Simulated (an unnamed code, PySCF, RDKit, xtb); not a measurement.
# GaBSiH4O2: from the formula to a structure, part 2 of 2

Given the formula GaBSiH4O2 and nothing else, which arrangement of the atoms is the most stable in the gas at 298.15 K, and what are its properties?

xtb, the unnamed code and PySCF; isolated molecules. The steps go on from the part before.

**12. c345b at CCSD(T)/def2-SVP**

input.yaml

```yaml
crystal:
  periodic: [false, false, false]
  atoms:
    - {symbol: B, position_ang: [-0.891465, 1.188335, 0.526795]}
    - {symbol: Ga, position_ang: [-0.925462, 1.445981, -4.568996]}
    - {symbol: O, position_ang: [-0.272899, 0.716914, -0.571825]}
    - {symbol: O, position_ang: [-0.903407, 0.268286, -3.168204]}
    - {symbol: Si, position_ang: [-0.687426, -0.456579, -1.716325]}
    - {symbol: H, position_ang: [-0.348362, 2.066312, 1.158279]}
    - {symbol: H, position_ang: [-1.968663, 0.740778, 0.867616]}
    - {symbol: H, position_ang: [0.456950, -1.402194, -1.757411]}
    - {symbol: H, position_ang: [-1.934179, -1.128141, -1.258367]}
basis:
  gaussian: {orbitals: def2-SVP}
correlation: {method: ccsd_t, frozen_orbitals: {H: 0, Si: 5, O: 1, B: 1, Ga: 9}}
```

Command:

```bash
dft run input.yaml --threads 2 --pin off --max-ram 4350MiB --events-out events.jsonl --progress --plain --runs-dir runs
```

The program printed, shortened:

```text
Warning: RAYON_NUM_THREADS=2 ignored (pool sized by the plan → 2); use --threads N
Functional definition: HF
  name "HF"
[...]
1087 factors; integrals over basis functions are off by at most 1.1e-3 eV
[...]
mean field -64997.59884584 eV, -2388.6177006296 hartree, gradient 9.7e-6 eV, S^2 0.000000; 0 other end points of the search recorded, 0 dependent functions left out
17 core orbitals not correlated: weight in the atoms' cores, before any rotation towards them, 1.000 or more for the frozen orbitals, at most 0.000 for the correlated occupied ones
reference -64997.59884584 eV, -2388.6177006296 hartree; 18, 18 occupied and 77, 77 virtual orbitals, 1087 factors
second order -19.95534493 eV of doubles, -0.00000000 eV of singles
cycle   1  -19.87246136 eV  change    8.3e-2 eV  update   1.4e-1
[...]
cycle  10  -20.74161352 eV  change   -1.1e-5 eV  update   1.1e-5
perturbative correction -0.58133738 eV, -0.0213637546 hartree
Total energy: -65018.92179673 eV, -2389.4013046218 hartree
```

Run time: 8.1 s. Hardware: 2 threads of Intel Xeon 6975P-C (Granite Rapids), shared host.

**13. The ranking**

Energies in kcal/mol from c655b; G adds the thermal terms to the CCSD(T)/def2-SVP + MP2/def2-TZVPP - MP2/def2-SVP energy. The columns left of the relaxed level are at the tight-binding geometries.

```csv
label,SMILES,spin,GFN2-xTB,HF/STO-3G,r2SCAN-D4/def2-SVP,B3LYP-D3(BJ)/def2-SVP,HF/def2-SVP,MP2/def2-SVP,CCSD(T)/def2-SVP + MP2/def2-TZVPP - MP2/def2-SVP,G,share at equilibrium,T1
c655b,[SiH3][O][BH][O][Ga] ‡,singlet,0.0,0.0,0.0,0.0,0.0,0.0,0.0,0.0,99.6 %,0.015
c345b,[BH2][O][SiH2][O][Ga] ‡,singlet,1.7,28.5,8.0,8.0,6.6,7.2,2.9,3.2,0.4 %,0.015
```

‡ marks the bonded skeleton alone, with all bonds drawn single: no Lewis structure was assigned that passes a check against the bond lengths.

Lowest found: c655b, `[SiH3][O][BH][O][Ga]` ‡, a singlet of point group Cs. Bond lengths: B1–O3 1.376 Å, B1–O4 1.344 Å, Ga2–O4 1.847 Å, O3–Si5 1.671 Å, Si5–H6 1.489 Å, Si5–H7 1.489 Å, Si5–H8 1.491 Å, B1–H9 1.216 Å. Some angles: B1–O3–Si5 133.5°, O3–B1–O4 120.1°, B1–O4–Ga2 142.2°, O3–B1–H9 119.2°, O4–B1–H9 120.7°, O3–Si5–H6 108.7°, O3–Si5–H7 108.7°, O3–Si5–H8 111.0°, H6–Si5–H7 109.1°, H6–Si5–H8 109.6°.

```xyz
9

B    -0.9459    0.4914    1.4623
Ga   -3.5950    0.0019    2.8354
O    -1.0235   -0.5130    0.5252
O    -1.9457    0.6722    2.3419
Si   -0.0073   -1.0282   -0.6969
H     0.3524   -2.4517   -0.4502
H    -0.7307   -0.9256   -1.9942
H     1.2317   -0.1997   -0.7472
H     0.0352    1.2088    1.4826
```

‡ marks the bonded skeleton alone, with all bonds drawn single: no Lewis structure was assigned that passes a check against the bond lengths.

**14. Density, orbitals and dipole (PBE0/def2-TZVPD)**

input.yaml

```yaml
crystal:
  periodic: [false, false, false]
  atoms:
    - {symbol: B, position_ang: [-0.945866, 0.491370, 1.462317]}
    - {symbol: Ga, position_ang: [-3.594989, 0.001902, 2.835370]}
    - {symbol: O, position_ang: [-1.023540, -0.513044, 0.525203]}
    - {symbol: O, position_ang: [-1.945709, 0.672225, 2.341886]}
    - {symbol: Si, position_ang: [-0.007263, -1.028198, -0.696939]}
    - {symbol: H, position_ang: [0.352417, -2.451725, -0.450195]}
    - {symbol: H, position_ang: [-0.730701, -0.925555, -1.994165]}
    - {symbol: H, position_ang: [1.231710, -0.199694, -0.747201]}
    - {symbol: H, position_ang: [0.035216, 1.208781, 1.482613]}
basis:
  gaussian: {orbitals: def2-TZVPD}
hamiltonian: {xc: {name: PBE0}}
output: {forces: true, orbitals: {seedname: orbitals}}
```

Command:

```bash
dft run input.yaml --threads 2 --pin off --max-ram 4350MiB --events-out events.jsonl --progress --plain --runs-dir runs
```

The program printed, shortened:

```text
Warning: RAYON_NUM_THREADS=2 ignored (pool sized by the plan → 2); use --threads N
Functional definition: PBE0
  name "PBE0"
[...]
1457 factors; their error is unknown
[...]
mean field -65082.21627477 eV, -2391.7273337871 hartree, gradient 1.7e-5 eV, S^2 0.000000; 0 other end points of the search recorded, 0 dependent functions left out
[...]
reference -65082.21631579 eV, -2391.7273352947 hartree; 35, 35 occupied and 215, 215 virtual orbitals, 1457 factors
[...]
Atom 4 at    -0.007263    -1.028198    -0.696939 Å, force    -0.331805     0.246197     0.475945 eV/Å
Atom 5 at     0.352417    -2.451725    -0.450195 Å, force    -0.036554     0.091013     0.006672 eV/Å
Atom 6 at    -0.730701    -0.925555    -1.994165 Å, force     0.025390     0.003694     0.094829 eV/Å
Atom 7 at     1.231710    -0.199694    -0.747201 Å, force    -0.088568    -0.049736     0.013060 eV/Å
Atom 8 at     0.035216     1.208781     1.482613 Å, force    -0.168762    -0.134661    -0.014468 eV/Å
Dipole moment:    -0.254524    -0.137314     0.042635 e Å
```

It took 7.2 s on 2 threads of Intel Xeon 6975P-C (Granite Rapids), shared host; peak memory 0.83 GiB.

**15. Frequencies after a tight-binding relaxation (GFN2-xTB)**

start.xyz

```xyz
9
c655b
B     -0.945866     0.491370     1.462317
Ga    -3.594989     0.001902     2.835370
O     -1.023540    -0.513044     0.525203
O     -1.945709     0.672225     2.341886
Si    -0.007263    -1.028198    -0.696939
H      0.352417    -2.451725    -0.450195
H     -0.730701    -0.925555    -1.994165
H      1.231710    -0.199694    -0.747201
H      0.035216     1.208781     1.482613
```

Command:

```bash
xtb start.xyz --gfn 2 --ohess tight
```

The program printed, shortened:

```text
[...]
         ::                     SUMMARY                     ::
         :::::::::::::::::::::::::::::::::::::::::::::::::::::
         :: total energy             -14.569355995804 Eh    ::
         :: gradient norm              0.000085509091 Eh/a0 ::
         :: HOMO-LUMO gap              5.539797033012 eV    ::
         ::.................................................::
         :: SCC energy               -14.658947895346 Eh    ::
         :: -> isotropic ES            0.092800778897 Eh    ::
         :: -> anisotropic ES          0.001071536560 Eh    ::
         :: -> anisotropic XC         -0.001268560157 Eh    ::
         :: -> dispersion             -0.005798190861 Eh    ::
         :: repulsion energy           0.089591899542 Eh    ::
         :: add. restraining           0.000000000000 Eh    ::
         :: total charge              -0.000000000000 e     ::
         :::::::::::::::::::::::::::::::::::::::::::::::::::::
[...]
          | TOTAL ENERGY              -14.569355995808 Eh   |
          | TOTAL ENTHALPY            -14.516438313676 Eh   |
          | TOTAL FREE ENERGY         -14.559310768465 Eh   |
          | GRADIENT NORM               0.000085464008 Eh/α |
[...]
```

**16. Electronic excitations (TD-B3LYP/def2-SVPD)**

An in-house driver calls PySCF's response routines at TD-B3LYP/def2-SVPD; it has no typed input.

The program printed:

```text
coarse grid: 39256 points
cycle   1  E = -2391.6061243317  dE = -1.391e-01  |g| = 1.123e+00  |ddm| = 4.113e+00
cycle   2  E = -2389.8819668657  dE =  1.724e+00  |g| = 2.936e+00  |ddm| = 3.528e+00
cycle   3  E = -2391.8066073485  dE = -1.925e+00  |g| = 3.981e-01  |ddm| = 2.530e+00
cycle   4  E = -2391.8272267796  dE = -2.062e-02  |g| = 2.644e-01  |ddm| = 6.832e-01
cycle   5  E = -2391.8393383045  dE = -1.211e-02  |g| = 6.007e-02  |ddm| = 2.867e-01
cycle   6  E = -2391.8401268522  dE = -7.885e-04  |g| = 1.267e-02  |ddm| = 9.504e-02
cycle   7  E = -2391.8401550775  dE = -2.823e-05  |g| = 4.153e-03  |ddm| = 2.637e-02
cycle   8  E = -2391.8401580639  dE = -2.986e-06  |g| = 6.007e-04  |ddm| = 6.991e-03
final grid: 80328 points
cycle   9  E = -2391.8402069642  dE = -7.247e-08  |g| = 6.239e-04  |ddm| = 8.362e-03
cycle  10  E = -2391.8402068878  dE =  7.635e-08  |g| = 9.057e-04  |ddm| = 2.320e-03
cycle  11  E = -2391.8402070411  dE = -1.533e-07  |g| = 2.125e-04  |ddm| = 1.160e-03
cycle  12  E = -2391.8402070502  dE = -9.085e-09  |g| = 2.387e-05  |ddm| = 2.344e-04
cycle  13  E = -2391.8402070503  dE = -7.321e-11  |g| = 7.141e-06  |ddm| = 3.537e-05
converged SCF energy = -2391.8402070503

Static polarisability (au): isotropic 81.575, principal 68.106 75.898 100.722

Singlet excitations
state   eV       nm        f      main configurations
  1   4.9433    250.8   0.09395   H->L 0.92
  2   5.1380    241.3   0.13241   H->L+1 0.94
  3   6.0712    204.2   0.00014   H-1->L+1 0.93
  4   6.1167    202.7   0.07502   H-1->L 0.88
  5   6.2355    198.8   0.00477   H-2->L 0.60, H-3->L 0.35
  6   6.4225    193.0   0.00988   H-2->L+1 0.64, H-3->L+1 0.21
  7   6.5705    188.7   0.00118   H->L+2 0.82, H-2->L+1 0.13
  8   6.6066    187.7   0.13739   H-3->L 0.53, H-2->L 0.38

Triplet excitations (Tamm-Dancoff, eV): 3.7270 3.7925 5.7940
```

The roots found:

```csv
excited state,energy (eV),strength
1,4.943,0.0940
2,5.138,0.1324
3,6.071,0.0001
4,6.117,0.0750
5,6.236,0.0048
6,6.423,0.0099
7,6.571,0.0012
8,6.607,0.1374
```

**17. NMR shieldings (GIAO PBE0/pcSseg-1)**

An in-house driver calls PySCF's response routines at GIAO PBE0/pcSseg-1; it has no typed input.

The program printed:

```text
coarse grid: 39256 points
cycle   1  E = -2391.1721953901  dE = -1.888e-01  |g| = 1.323e+00  |ddm| = 2.674e+00
cycle   2  E = -2390.0343736422  dE =  1.138e+00  |g| = 2.636e+00  |ddm| = 2.285e+00
cycle   3  E = -2391.3675759702  dE = -1.333e+00  |g| = 4.776e-01  |ddm| = 1.840e+00
cycle   4  E = -2391.4044973818  dE = -3.692e-02  |g| = 1.920e-01  |ddm| = 3.743e-01
cycle   5  E = -2391.4095873452  dE = -5.090e-03  |g| = 6.846e-02  |ddm| = 1.642e-01
cycle   6  E = -2391.4104245591  dE = -8.372e-04  |g| = 1.540e-02  |ddm| = 5.260e-02
cycle   7  E = -2391.4104591358  dE = -3.458e-05  |g| = 4.108e-03  |ddm| = 1.276e-02
cycle   8  E = -2391.4104623266  dE = -3.191e-06  |g| = 5.914e-04  |ddm| = 2.952e-03
final grid: 80328 points
cycle   9  E = -2391.4105071627  dE = -4.640e-08  |g| = 6.187e-04  |ddm| = 1.296e-03
cycle  10  E = -2391.4105071462  dE =  1.651e-08  |g| = 7.413e-04  |ddm| = 8.091e-04
cycle  11  E = -2391.4105072158  dE = -6.963e-08  |g| = 1.157e-04  |ddm| = 4.371e-04
cycle  12  E = -2391.4105072182  dE = -2.425e-09  |g| = 2.058e-05  |ddm| = 8.103e-05
cycle  13  E = -2391.4105072183  dE = -5.457e-11  |g| = 6.384e-06  |ddm| = 1.385e-05
converged SCF energy = -2391.4105072183

GIAO shielding tensors (ppm)
atom      isotropic    diamagn.    paramagn.     s11        s22        s33       span
  0 B       78.443     196.661    -118.217     64.055     82.161     89.114     25.059
  1 Ga    1897.455    2636.659    -739.205   1502.737   1578.174   2611.453   1108.717
  2 O      204.330     397.790    -193.460     54.270    267.800    290.919    236.649
  3 O       18.424     399.514    -381.090   -193.056      4.027    244.302    437.358
  4 Si     387.423     878.350    -490.926    346.284    351.997    463.989    117.705
  5 H       26.427      28.543      -2.117     23.168     24.974     31.138      7.970
  6 H       26.427      28.784      -2.357     23.168     24.974     31.138      7.970
  7 H       26.201      29.388      -3.187     23.560     24.740     30.302      6.742
  8 H       27.189      30.049      -2.861     23.965     27.138     30.464      6.499
```

Isotropic shieldings (absolute, not shifts):

```csv
atoms,shielding (ppm)
B1,78.4
Ga2,1897.5
O3,204.3
O4,18.4
Si5,387.4
H6,26.43
H7,26.43
H8,26.20
H9,27.19
```

**18. The cation at the same geometry (PBE0/def2-TZVPD)**

input.yaml, as its differences from that of step 14:

```diff
@@ -1 +1,4 @@
+basis:
+  gaussian:
+    orbitals: def2-TZVPD
 crystal:
@@ -12,5 +15,7 @@
     - {symbol: H, position_ang: [0.035216, 1.208781, 1.482613]}
-basis:
-  gaussian: {orbitals: def2-TZVPD}
-hamiltonian: {xc: {name: PBE0}}
-output: {forces: true, orbitals: {seedname: orbitals}}
+total_charge: 1
+magnetization:
+  spin_polarized: true
+  initial_magnetization: 1
+hamiltonian:
+  xc: pbe0
```

Command:

```bash
dft run input.yaml --threads 2 --pin off --max-ram 4350MiB --events-out events.jsonl --progress --plain --runs-dir runs
```

The program printed, shortened:

```text
Warning: RAYON_NUM_THREADS=2 ignored (pool sized by the plan → 2); use --threads N
[... 2 set-up lines as earlier in the session ...]
[...]
1457 factors; their error is unknown
[...]
mean field -65072.88997218 eV, -2391.3845984887 hartree, gradient 1.9e-5 eV, S^2 0.759685; 6 other end points of the search recorded, 0 dependent functions left out
reference -65072.89001417 eV, -2391.3846000318 hartree; 35, 34 occupied and 215, 216 virtual orbitals, 1457 factors
Total energy: -65072.89001417 eV, -2391.3846000318 hartree
```

Wall time 27 s (2 threads of Intel Xeon 6975P-C (Granite Rapids), shared host); peak memory 1.1 GiB.

Difference from the parent: 9.33 eV.

**19. The anion at the same geometry (PBE0/def2-TZVPD)**

input.yaml, as its differences from that of step 18:

```diff
@@ -1,4 +1 @@
-basis:
-  gaussian:
-    orbitals: def2-TZVPD
 crystal:
@@ -15,7 +12,7 @@
     - {symbol: H, position_ang: [0.035216, 1.208781, 1.482613]}
-total_charge: 1
-magnetization:
-  spin_polarized: true
-  initial_magnetization: 1
-hamiltonian:
-  xc: pbe0
+basis:
+  gaussian: {orbitals: def2-TZVPD}
+total_charge: -1
+magnetization: {spin_polarized: true, initial_magnetization: 1}
+hamiltonian: {xc: {name: PBE0}}
+scf: {lower_state_search: "off"}
```

Command:

```bash
dft run input.yaml --threads 2 --pin off --max-ram 4350MiB --events-out events.jsonl --progress --plain --runs-dir runs
```

The program printed, shortened:

```text
Warning: RAYON_NUM_THREADS=2 ignored (pool sized by the plan → 2); use --threads N
[... 2 set-up lines as earlier in the session ...]
[...]
1457 factors; their error is unknown
[...]
mean field -65082.07429847 eV, -2391.7221162545 hartree, gradient 1.8e-6 eV, S^2 0.755056; 0 other end points of the search recorded, 0 dependent functions left out
reference -65082.07434342 eV, -2391.7221179062 hartree; 36, 35 occupied and 214, 215 virtual orbitals, 1457 factors
Total energy: -65082.07434342 eV, -2391.7221179062 hartree
Checks for a lower state left out: stability, starts, cluster_reference, orbital_swaps, neighbouring_geometries, increment
```

Wall time 17 s (2 threads of Intel Xeon 6975P-C (Granite Rapids), shared host); peak memory 1.4 GiB.

Parent less the species with the added electron: -0.14 eV. The extra electron isn't bound at this geometry, so the number measures the basis, not the molecule.

**20. The triplet at the same geometry (PBE0/def2-TZVPD)**

input.yaml

```yaml
crystal:
  periodic: [false, false, false]
  atoms:
    - symbol: B
      position_ang: [-0.945866, 0.491370, 1.462317]
    - symbol: Ga
      position_ang: [-3.594989, 0.001902, 2.835370]
    - symbol: O
      position_ang: [-1.023540, -0.513044, 0.525203]
    - symbol: O
      position_ang: [-1.945709, 0.672225, 2.341886]
    - symbol: Si
      position_ang: [-0.007263, -1.028198, -0.696939]
    - symbol: H
      position_ang: [0.352417, -2.451725, -0.450195]
    - symbol: H
      position_ang: [-0.730701, -0.925555, -1.994165]
    - symbol: H
      position_ang: [1.231710, -0.199694, -0.747201]
    - symbol: H
      position_ang: [0.035216, 1.208781, 1.482613]
basis:
  gaussian:
    orbitals: def2-TZVPD
magnetization:
  spin_polarized: true
  initial_magnetization: 2
hamiltonian:
  xc: pbe0
```

Command:

```bash
dft run input.yaml --threads 2 --pin off --max-ram 4350MiB --events-out events.jsonl --progress --plain --runs-dir runs
```

The program printed, shortened:

```text
Warning: RAYON_NUM_THREADS=2 ignored (pool sized by the plan → 2); use --threads N
[... 2 set-up lines as earlier in the session ...]
[...]
1457 factors; their error is unknown
[...]
mean field -65078.64548476 eV, -2391.5961096748 hartree, gradient 3.9e-6 eV, S^2 2.003506; 2 other end points of the search recorded, 0 dependent functions left out
reference -65078.64552500 eV, -2391.5961111536 hartree; 36, 34 occupied and 214, 216 virtual orbitals, 1457 factors
Total energy: -65078.64552500 eV, -2391.5961111536 hartree
```

Run time: 36 s. Hardware: 2 threads of Intel Xeon 6975P-C (Granite Rapids), shared host; peak memory 1.4 GiB.

It lies 3.57 eV above the singlet.

**21. Results**

This closing draws on all 2 parts.

| quantity | value |
| --- | --- |
| lowest structure found | [SiH3][O][BH][O][Ga] ‡, singlet, Cs |
| next finalist | [BH2][O][SiH2][O][Ga] ‡, singlet, 3.2 kcal/mol higher in G |
| share at equilibrium, among the finalists | 99.6 % |
| funnel | 163 starts, 126 minima at GFN2-xTB, 7 screening runs, 3 rescued, 3 relaxed, 2 ranked |
| harmonic wavenumbers, lowest and highest (B3LYP-D3(BJ)/def2-SVP) | 21 and 2550 cm⁻¹ |
| rotational constants, same geometry | 0.3614, 0.02613, 0.02458 cm⁻¹ |
| dipole moment (PBE0/def2-TZVPD) | 1.40 D |
| HOMO energy (PBE0/def2-TZVPD) | -7.34 eV |
| LUMO energy (PBE0/def2-TZVPD) | -1.42 eV |
| HOMO–LUMO gap (PBE0/def2-TZVPD) | 5.92 eV |
| lowest excitation (TD-B3LYP/def2-SVPD) | 4.94 eV (f = 0.094) |
| strongest of the states computed, same level | 6.61 eV (f = 0.137) |
| lowest triplet excitation, same level, Tamm-Dancoff | 3.73 eV |
| vertical ionisation energy | 9.33 eV |
| vertical electron affinity | -0.14 eV (unbound: the value depends on the basis) |
| vertical triplet less singlet | +3.57 eV |

The search ends on `[SiH3][O][BH][O][Ga]` ‡. The margin of 3.2 kcal/mol over the next finalist is beyond the usual error of the last level; it says nothing of structures that weren't ranked. GFN2-xTB, HF/STO-3G, r2SCAN-D4/def2-SVP, B3LYP-D3(BJ)/def2-SVP, HF/def2-SVP and MP2/def2-SVP already put its bonding pattern lowest among the structures in one piece. The search is not exhaustive (a finite list of starts, one conformer a finalist), so a lower isomer can't be ruled out. Patterns outside the rules of the enumeration were met only by chance.

‡ marks the bonded skeleton alone, with all bonds drawn single: no Lewis structure was assigned that passes a check against the bond lengths.
